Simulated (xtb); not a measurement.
**C3H4BNS (SMILES CB1N=C=CS1): a chain of runs**

We compute a structure relaxation (singlet C3H4BNS, GFN2-xTB), then a geometry optimisation (singlet C2H6Si, GFN2-xTB), then a structure relaxation (singlet C5H10BNSSi, GFN2-xTB) of C3H4BNS and its partners. 

The results are computed with xtb 6.7.1 later snapshot.

### Step 1. The molecule

C3H4BNS: 10 atoms, total charge 0, spin state singlet. SMILES: `CB1N=C=CS1`. Geometry: relaxed at PBE0-D4/def2-TZVP. The run starts from this shape.

Bond lengths: C1–B2 1.559 Å, B2–N3 1.470 Å, N3–C4 1.233 Å, C4–C5 1.312 Å, B2–S6 1.864 Å, C5–S6 1.789 Å, C1–H7 1.094 Å, C1–H8 1.094 Å, C1–H9 1.092 Å, C5–H10 1.071 Å. Some angles: C1–B2–N3 124.9°, C1–B2–S6 123.4°, N3–B2–S6 111.7°, B2–N3–C4 92.5°, N3–C4–C5 152.2°, C4–C5–S6 92.7°, B2–S6–C5 90.9°, B2–C1–H7 110.6°, B2–C1–H8 110.6°, B2–C1–H9 112.2°.

### Step 2. A geometry optimisation at GFN2-xTB (ALPB thf) (run 1)

The input, coord:

```
$coord
     -1.802798722893     -2.165059220984      1.919772770007  c
     -0.178201173552     -0.468652078907      0.142674322409  b
      1.243628762616     -1.379878016202     -2.063958873316  n
      2.029565857848      0.754945586788     -2.566059104629  c
      2.195294838978      3.190235643593     -2.131989013803  c
      0.188216722013      3.006176319055      0.583169482060  s
     -0.638916402736     -3.642447105216      2.776952540138  h
     -3.292280854323     -3.119370913920      0.850565728694  h
     -2.689647193180     -1.080734370673      3.435711067182  h
      3.102363378798      4.808030178885     -2.941547685592  h
$end
```

Command:

```sh
$ xtb coord -o tight --alpb thf --gfn 2 > out.txt 2> xtb.err
```

Log:

```text
* xtb version 6.7.1
   ID    Z sym.   atoms
    1    6 c      1, 4, 5
    2    5 b      2
    3    7 n      3
    4   16 s      6
    5    1 h      7-10

           -------------------------------------------------
          |                Calculation Setup                |
           -------------------------------------------------

          program call               : xtb coord -o tight --alpb thf --gfn 2
          coordinate file            : coord
          omp threads                :                     1

           -------------------------------------------------
          |                 G F N 2 - x T B                 |
           -------------------------------------------------

      * Hamiltonian:
        H0-scaling (s, p, d)           1.850000    2.230000    2.230000
        zeta-weighting                 0.500000
      * Dispersion:
        s8                             2.700000
        a1                             0.520000
        a2                             5.000000
        s9                             5.000000
      * Repulsion:
        kExp                           1.500000    1.000000
        rExp                           1.000000
      * Coulomb:
        alpha                          2.000000
        third order                    shell-resolved
        anisotropic                    true
        a3                             3.000000
        a5                             4.000000
        cn-shift                       1.200000
        cn-exp                         4.000000
        max-rad                        5.000000

      * Solvation model:               ALPB
        Solvent                        thf
        Parameter file                 internal GFN2-xTB/ALPB
        Dielectric constant                7.6000E+00
        Reference state                gsolv [1 M gas/solution]
        Free energy shift                  5.3248E-03 Eh       3.3414E+00 kcal/mol
        Temperature                        2.9815E+02 K
        Density                            8.8300E-01 kg/L
        Solvent mass                       7.2106E+01 g/mol
        Interaction kernel             P16
        Born radius scaling (c1)           1.7311E+00
        Born radii integrator          GBOBC
        Born offset                        0.0000E+00 a0       0.0000E+00 AA
        H-bond correction              true
        Ion screening                  false
        Surface tension                    1.0000E-05 Eh       1.5569E+01 dyn/cm
        Grid points                               230 per atom

          ...................................................
          :                      SETUP                      :
          :.................................................:
          :  # basis functions                  34          :
          :  # atomic orbitals                  33          :
          :  # shells                           17          :
          :  # electrons                        30          :
          :  max. iterations                   250          :
          :  Hamiltonian                  GFN2-xTB          :
          :  restarted?                      false          :
          :  GBSA solvation                   true          :
          :  PC potential                    false          :
          :  electronic temp.          300.0000000     K    :
          :  accuracy                    1.0000000          :
          :  -> integral cutoff          0.2500000E+02      :
          :  -> integral neglect         0.1000000E-07      :
          :  -> SCF convergence          0.1000000E-05 Eh   :
          :  -> wf. convergence          0.1000000E-03 e    :
          :  Broyden damping             0.4000000          :
          :  net charge                          0          :
          :  unpaired electrons                  0          :
          ...................................................

 iter      E             dE          RMSdq      gap      omega  full diag
   1    -15.8020527 -0.158021E+02  0.779E+00    2.42       0.0  T
   2    -15.8101672 -0.811444E-02  0.668E+00    2.51       1.0  T
   3    -15.9572738 -0.147107E+00  0.342E+00    2.29       1.0  T
[... 10 lines of this table left out ...]
  14    -16.0205916 -0.799734E-08  0.809E-05    2.17     390.7  T

   *** convergence criteria satisfied after 14 iterations ***

         #    Occupation            Energy/Eh            Energy/eV
      -------------------------------------------------------------
         1        2.0000           -0.7229574             -19.6727
       ...           ...                  ...                  ...
         9        2.0000           -0.4804079             -13.0726
        10        2.0000           -0.4723129             -12.8523
        11        2.0000           -0.4551538             -12.3854
[... 8 lines of this table left out ...]
        20                         -0.0883805              -2.4050
       ...                                ...                  ...
        33                          0.9398661              25.5751
      -------------------------------------------------------------
                  HL-Gap            0.0798507 Eh            2.1728 eV
             Fermi-level           -0.3280247 Eh           -8.9260 eV

[... 12 lines left out ...]
         :: total energy             -15.799713679676 Eh    ::
[... 38 lines left out ...]
          :   energy convergence         0.1000000E-05 Eh   :
          :   grad. convergence          0.8000000E-03 Eh/α :
[... 26 lines left out ...]
 * total energy  :   -15.7997137 Eh     change       -0.6751932E-10 Eh
[... 16 lines left out ...]
 * total energy  :   -15.8012529 Eh     change       -0.1539264E-02 Eh
[... 16 lines left out ...]
 * total energy  :   -15.8023913 Eh     change       -0.1138341E-02 Eh
[... 16 lines left out ...]
 * total energy  :   -15.8026199 Eh     change       -0.2285741E-03 Eh
[... 16 lines left out ...]
 * total energy  :   -15.8027893 Eh     change       -0.1694392E-03 Eh
[... 18 lines left out ...]
 * total energy  :   -15.8028048 Eh     change       -0.1545798E-04 Eh
[... 18 lines left out ...]
 * total energy  :   -15.8028178 Eh     change       -0.1307866E-04 Eh
[... 17 lines left out ...]
 * total energy  :   -15.8028243 Eh     change       -0.6415446E-05 Eh
[... 18 lines left out ...]
 * total energy  :   -15.8028278 Eh     change       -0.3541427E-05 Eh
[... 17 lines left out ...]
 * total energy  :   -15.8028287 Eh     change       -0.9257086E-06 Eh
[... 4 lines left out ...]
   *** GEOMETRY OPTIMIZATION CONVERGED AFTER 10 ITERATIONS ***
[... 2 lines left out ...]
 total energy gain   :        -0.0031150 Eh       -1.9547 kcal/mol
[... 15 lines left out ...]
 final structure:
[... 43 lines left out ...]
          |                Final Singlepoint                |
[... 18 lines left out ...]
          :  -> SCF convergence          0.1000000E-05 Eh   :
          :  -> wf. convergence          0.1000000E-03 e    :
[... 10 lines left out ...]
   *** convergence criteria satisfied after 3 iterations ***
[... 25 lines left out ...]
         :::::::::::::::::::::::::::::::::::::::::::::::::::::
         ::                     SUMMARY                     ::
         :::::::::::::::::::::::::::::::::::::::::::::::::::::
         :: total energy             -15.802828717902 Eh    ::
         :: w/o Gsasa/hb/shift       -15.793407274831 Eh    ::
         :: gradient norm              0.000156938773 Eh/a0 ::
         :: HOMO-LUMO gap              1.743655009556 eV    ::
         ::.................................................::
         :: SCC energy               -16.029694414707 Eh    ::
         :: -> isotropic ES            0.038253847554 Eh    ::
         :: -> anisotropic ES          0.002056230532 Eh    ::
         :: -> anisotropic XC          0.010405850610 Eh    ::
         :: -> dispersion             -0.006662325107 Eh    ::
         :: -> Gsolv                  -0.010336270886 Eh    ::
         ::    -> Gelec               -0.000914827815 Eh    ::
         ::    -> Gsasa               -0.013915641161 Eh    ::
         ::    -> Ghb                 -0.000830617354 Eh    ::
         ::    -> Gshift               0.005324815444 Eh    ::
         :: repulsion energy           0.226865696805 Eh    ::
         :: add. restraining           0.000000000000 Eh    ::
         :: total charge              -0.000000000000 e     ::
         :::::::::::::::::::::::::::::::::::::::::::::::::::::

           -------------------------------------------------
          |                Property Printout                |
           -------------------------------------------------

    * Orbital Energies and Occupations

         #    Occupation            Energy/Eh            Energy/eV
      -------------------------------------------------------------
         1        2.0000           -0.7199348             -19.5904
       ...           ...                  ...                  ...
         3        2.0000           -0.6268609             -17.0578
         4        2.0000           -0.5853086             -15.9271
         5        2.0000           -0.5508908             -14.9905
[... 20 lines of this table left out ...]
        26                          0.1684524               4.5838
       ...                                ...                  ...
        33                          0.8937208              24.3194
      -------------------------------------------------------------
                  HL-Gap            0.0640781 Eh            1.7437 eV
             Fermi-level           -0.3393356 Eh           -9.2338 eV

     #   Z          covCN         q      C6AA      α(0)
     1   6          3.675    -0.206    24.836     7.141
     2   5          3.088     0.330    16.460     6.767
     3   7          1.778    -0.282    28.122     7.853
[... 6 lines of this table left out ...]
    10   1          0.927     0.090     1.881     2.144

 Mol. C6AA /au·bohr⁶  :       1822.028926
 Mol. C8AA /au·bohr⁸  :      56948.857684
 Mol. α(0) /au        :         68.456920

Wiberg/Mayer (AO) data.
largest (>0.10) Wiberg bond orders for each atom

 ---------------------------------------------------------------------------
     #   Z sym  total        # sym  WBO       # sym  WBO       # sym  WBO
 ---------------------------------------------------------------------------
     1   6      3.988 --     2      1.027     9      0.976     8      0.963
                             7      0.962
     2   5      3.436 --     3      1.138     1      1.027     6      0.989
                             4      0.140
     3   7      3.223 --     4      1.776     2      1.138     5      0.158
                             6      0.106
     4   6      3.845 --     3      1.776     5      1.715     6      0.184
                             2      0.140
     5   6      3.897 --     4      1.715    10      0.961     6      0.951
                             3      0.158
     6  16      2.270 --     2      0.989     5      0.951     4      0.184
                             3      0.106
     7   1      0.995 --     1      0.962
     8   1      0.995 --     1      0.963
     9   1      0.996 --     1      0.976
    10   1      0.992 --     5      0.961
 ---------------------------------------------------------------------------

Topologies differ in total number of bonds
Writing topology from bond orders to xtbtopo.mol

molecular dipole:
                 x           y           z       tot (Debye)
 q only:       -0.113      -0.169       0.109
   full:        0.201      -0.027      -0.288       0.894
molecular quadrupole (traceless):
                xx          xy          yy          xz          yz          zz
 q only:        0.879       2.507      -0.954      -1.099      -3.687       0.075
  q+dip:        1.629       4.064      -2.016      -1.983      -6.118       0.387
   full:        2.263       3.653      -3.484      -2.154      -6.135       1.221

           -------------------------------------------------
          |                Geometry Summary                 |
           -------------------------------------------------

      molecular mass/u    :       96.9464894
   center of mass at/Å    :        0.2667425       0.5012488      -0.2132951
  moments of inertia/u·Å² :        0.9179727E+02   0.1667322E+03   0.2554644E+03
rotational constants/cm⁻¹ :        0.1836398E+00   0.1011061E+00   0.6598819E-01

 * 9 selected distances

     #   Z          #   Z                                           value/Å
     1   6          2   5                                         1.5719121
     2   5          3   7                                         1.4151875
     3   7          4   6                                         1.2431247
     4   6          5   6                                         1.3025794
     2   5          6  16                                         1.9038028 (max)
     1   6          7   1                                         1.0878154
     1   6          8   1                                         1.0876725
     1   6          9   1                                         1.0867643
     5   6         10   1                                         1.0618145 (min)

 * 6 distinct bonds (by element types)

   Z      Z             #   av. dist./Å        max./Å        min./Å
   1 H    6 C           4     1.0810167     1.0878154     1.0618145
   5 B    6 C           1     1.5719121     1.5719121     1.5719121
   6 C    6 C           1     1.3025794     1.3025794     1.3025794
   5 B    7 N           1     1.4151875     1.4151875     1.4151875
   6 C    7 N           1     1.2431247     1.2431247     1.2431247
   5 B   16 S           1     1.9038028     1.9038028     1.9038028

optimized geometry written to: xtbopt.coord

           -------------------------------------------------
          | TOTAL ENERGY              -15.802828717902 Eh   |
          | GRADIENT NORM               0.000156938773 Eh/α |
          | HOMO-LUMO GAP               1.743655009556 eV   |
           -------------------------------------------------

------------------------------------------------------------------------
------------------------------------------------------------------------
 total:
 * wall-time:     0 d,  0 h,  0 min,  0.052 sec
 *  cpu-time:     0 d,  0 h,  0 min,  0.052 sec
 * ratio c/w:     1.000 speedup
 SCF:
 * wall-time:     0 d,  0 h,  0 min,  0.005 sec
 *  cpu-time:     0 d,  0 h,  0 min,  0.005 sec
 * ratio c/w:     1.000 speedup
 ANC optimizer:
 * wall-time:     0 d,  0 h,  0 min,  0.040 sec
 *  cpu-time:     0 d,  0 h,  0 min,  0.040 sec
 * ratio c/w:     1.000 speedup
```

Standard error:

```text
normal termination of xtb
```

Wall time 0.062 s (1 thread of Arm Neoverse V2, shared host).

The path in brief:

```
step  energy from the first frame kept (eV)
   0                                 0.0000
   1                                -0.0419
   2                                -0.0729
   3                                -0.0791
   4                                -0.0837
   5                                -0.0841
   6                                -0.0845
   7                                -0.0846
   8                                -0.0847
   9                                -0.0848
```

After the run. Bond lengths: C1–B2 1.572 Å, B2–N3 1.415 Å, N3–C4 1.243 Å, C4–C5 1.303 Å, B2–S6 1.904 Å, C5–S6 1.796 Å, C1–H7 1.088 Å, C1–H8 1.088 Å, C1–H9 1.087 Å, C5–H10 1.062 Å. Some angles: C1–B2–N3 126.7°, C1–B2–S6 123.5°, N3–B2–S6 109.8°, B2–N3–C4 99.0°, N3–C4–C5 145.3°, C4–C5–S6 95.9°, B2–S6–C5 90.0°, B2–C1–H7 111.2°, B2–C1–H8 111.1°, B2–C1–H9 111.6°.

(Continued in part 2 of 3.)
